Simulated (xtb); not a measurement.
# GFN2-xTB run of C3H6AlNS (AlMe2(NCS))

Aim: an optimisation with harmonic vibrations of C3H6AlNS (AlMe2(NCS)). 

Program for the calculation: xtb 6.7.1.

19 further runs of the same task are left out: 19 set aside as unsound or not needed.

### 1 The system as given

C3H6AlNS: 12 atoms, total charge 0, spin state singlet. SMILES: `[CH3][Al]([CH3])[N]=C=S`. The shape comes from GFN2-xTB, which is rough for such elements, and wasn't checked as a minimum. The run starts from this shape.

Bond lengths: Al1–C2 1.985 Å, Al1–C6 1.985 Å, Al1–N10 1.814 Å, N10–C11 1.196 Å, C11–S12 1.556 Å, C2–H3 1.094 Å, C2–H4 1.094 Å, C2–H5 1.096 Å, C6–H7 1.094 Å, C6–H8 1.094 Å, C6–H9 1.096 Å. Some angles: C2–Al1–C6 132.7°, C2–Al1–N10 113.6°, C6–Al1–N10 113.7°, Al1–N10–C11 179.7°, N10–C11–S12 180.0°, Al1–C2–H3 112.7°, Al1–C2–H4 112.9°, Al1–C2–H5 110.3°, Al1–C6–H7 112.7°, Al1–C6–H8 112.9°.

### 2 An optimisation with harmonic vibrations at GFN2-xTB

start.xyz reads:

```xyz
12

Al     0.088460     0.148610    -0.000680
C      2.060570    -0.077840    -0.012970
H      2.535940     0.310420     0.892890
H      2.542200     0.431850    -0.852610
H      2.320970    -1.139690    -0.083900
C     -1.082290     1.751810    -0.000550
H     -1.007650     2.329090    -0.927190
H     -0.851650     2.447420     0.811630
H     -2.131530     1.456600     0.110800
N     -0.823590    -1.419080     0.012180
C     -1.430890    -2.449210     0.019820
S     -2.220530    -3.789980     0.030580
```

On the command line:

```sh
$ xtb start.xyz --ohess vtight | tee out.txt
```

Standard output:

```text
* xtb version 6.7.1
[...]
          :  # basis functions                  42          :
[...]
          :  # electrons                        32          :
[...]
          :  Hamiltonian                  GFN2-xTB          :
[...]
          :  net charge                          0          :
          :  unpaired electrons                  0          :
[...]
   *** convergence criteria satisfied after 14 iterations ***
[...]
   *** GEOMETRY OPTIMIZATION CONVERGED AFTER 102 ITERATIONS ***
[...]
   *** convergence criteria satisfied after 3 iterations ***
[...]
         ::                     SUMMARY                     ::
         :::::::::::::::::::::::::::::::::::::::::::::::::::::
         :: total energy             -16.722862146965 Eh    ::
         :: gradient norm              0.000060310781 Eh/a0 ::
         :: HOMO-LUMO gap              3.940950017631 eV    ::
         ::.................................................::
         :: SCC energy               -16.968651297411 Eh    ::
         :: -> isotropic ES            0.037397989406 Eh    ::
         :: -> anisotropic ES          0.002770893379 Eh    ::
         :: -> anisotropic XC          0.004603054266 Eh    ::
         :: -> dispersion             -0.006394689740 Eh    ::
         :: repulsion energy           0.245789150446 Eh    ::
         :: add. restraining           0.000000000000 Eh    ::
         :: total charge               0.000000000000 e     ::
         :::::::::::::::::::::::::::::::::::::::::::::::::::::
[...]
        16        2.0000           -0.3838554             -10.4452 (HOMO)
        17                         -0.2390281              -6.5043 (LUMO)
[...]
     #   Z          covCN         q      C6AA      α(0)
     1  13 Al       2.473     0.298    98.071    20.416
     2   6 C        3.609    -0.209    25.257     7.259
     3   1 H        0.924     0.067     2.121     2.278
     4   1 H        0.924     0.059     2.210     2.325
     5   1 H        0.924     0.071     2.072     2.251
     6   6 C        3.609    -0.209    25.257     7.259
     7   1 H        0.924     0.069     2.094     2.263
     8   1 H        0.924     0.059     2.210     2.325
     9   1 H        0.924     0.069     2.099     2.265
    10   7 N        1.712    -0.232    26.818     7.658
    11   6 C        1.901     0.177    26.875     8.372
    12  16 S        0.995    -0.219   148.427    20.606
[...]
molecular dipole:
                 x           y           z       tot (Debye)
 q only:        0.864       1.476      -0.008
   full:        0.892       1.526      -0.004       4.493
molecular quadrupole (traceless):
[...]
 projected vibrational frequencies (cm⁻¹)
eigval :       -0.00    -0.00    -0.00    -0.00     0.00     0.00
eigval :       25.43    28.96    44.31    64.83   111.45   149.61
eigval :      199.34   379.89   390.66   407.45   508.79   536.42
eigval :      540.15   626.58   654.73   713.71  1041.17  1283.91
eigval :     1290.98  1434.30  1438.40  1441.27  1444.55  2143.83
eigval :     2922.71  2925.74  2931.50  2937.48  2951.62  2955.34
 reduced masses (amu)
   1: 18.65   2: 20.99   3: 23.45   4: 20.34   5: 11.50   6: 20.35   7:  1.10   8:  1.45
[...]
         ::                  THERMODYNAMIC                  ::
         :::::::::::::::::::::::::::::::::::::::::::::::::::::
         :: total free energy         -16.680593961678 Eh   ::
         ::.................................................::
         :: total energy              -16.722862146962 Eh   ::
         :: zero point energy           0.078653991154 Eh   ::
         :: G(RRHO) w/o ZPVE           -0.036385805870 Eh   ::
         :: G(RRHO) contrib.            0.042268185284 Eh   ::
         :::::::::::::::::::::::::::::::::::::::::::::::::::::
[...]
          | TOTAL ENERGY              -16.722862146962 Eh   |
          | TOTAL ENTHALPY            -16.633065765985 Eh   |
          | TOTAL FREE ENERGY         -16.680593961678 Eh   |
          | GRADIENT NORM               0.000060319921 Eh/α |
[...]
```

Standard error:

```text
normal termination of xtb
```

It also wrote xtbopt.xyz:

```text
12
 energy: -16.722862146965 gnorm: 0.000060310781 xtb: 6.7.1
Al           0.10139260499903        0.17230723983297       -0.00517208978901
C            2.06858768276963       -0.08495191335991        0.03848403159042
H            2.39304853259414       -0.49345718464662        1.00151363665373
H            2.64310741140350        0.82918611414776       -0.13227736300892
H            2.37633867469781       -0.81326163238361       -0.72003134484721
C           -1.09020933914707        1.75861116314100       -0.04243473015394
H           -1.73559535661413        1.74010474251187       -0.92743627516013
H           -0.56200825187648        2.71556043018425       -0.04499086155331
H           -1.76205133842745        1.76034314293095        0.82276180677512
N           -0.81282390781719       -1.39258991432139       -0.00476912601180
C           -1.41712621489495       -2.42450625887506        0.00282251268485
S           -2.20265049768705       -3.76734592921446        0.01152980278547
```

It took 0.8 s on 1 thread of Intel Xeon 6975P-C (Granite Rapids), shared host.

### 3 Summary of results

At GFN2-xTB:

```
                      quantity          value
       total energy at the end   -16.72286 Eh
                 dipole moment         4.49 D
                   HOMO energy      -10.45 eV
                   LUMO energy       -6.50 eV
                 HOMO–LUMO gap        3.94 eV
             dispersion energy  -16.79 kJ/mol
mean polarisability (D4 model)     85.3 bohr³
    lowest harmonic wavenumber        25 cm⁻¹
   highest harmonic wavenumber      2955 cm⁻¹
             zero-point energy   206.5 kJ/mol
```

**Reading.** At the final geometry: Bond lengths: Al1–C2 1.984 Å, Al1–C6 1.984 Å, Al1–N10 1.812 Å, N10–C11 1.196 Å, C11–S12 1.556 Å, C2–H3 1.095 Å, C2–H4 1.093 Å, C2–H5 1.096 Å, C6–H7 1.095 Å, C6–H8 1.093 Å, C6–H9 1.095 Å. Some angles: C2–Al1–C6 134.4°, C2–Al1–N10 112.8°, C6–Al1–N10 112.8°, Al1–N10–C11 179.6°, N10–C11–S12 179.9°, Al1–C2–H3 111.2°, Al1–C2–H4 114.2°, Al1–C2–H5 110.4°, Al1–C6–H7 110.8°, Al1–C6–H8 114.2°. All 30 modes are real, though the softest (25 cm⁻¹) is within numerical noise.
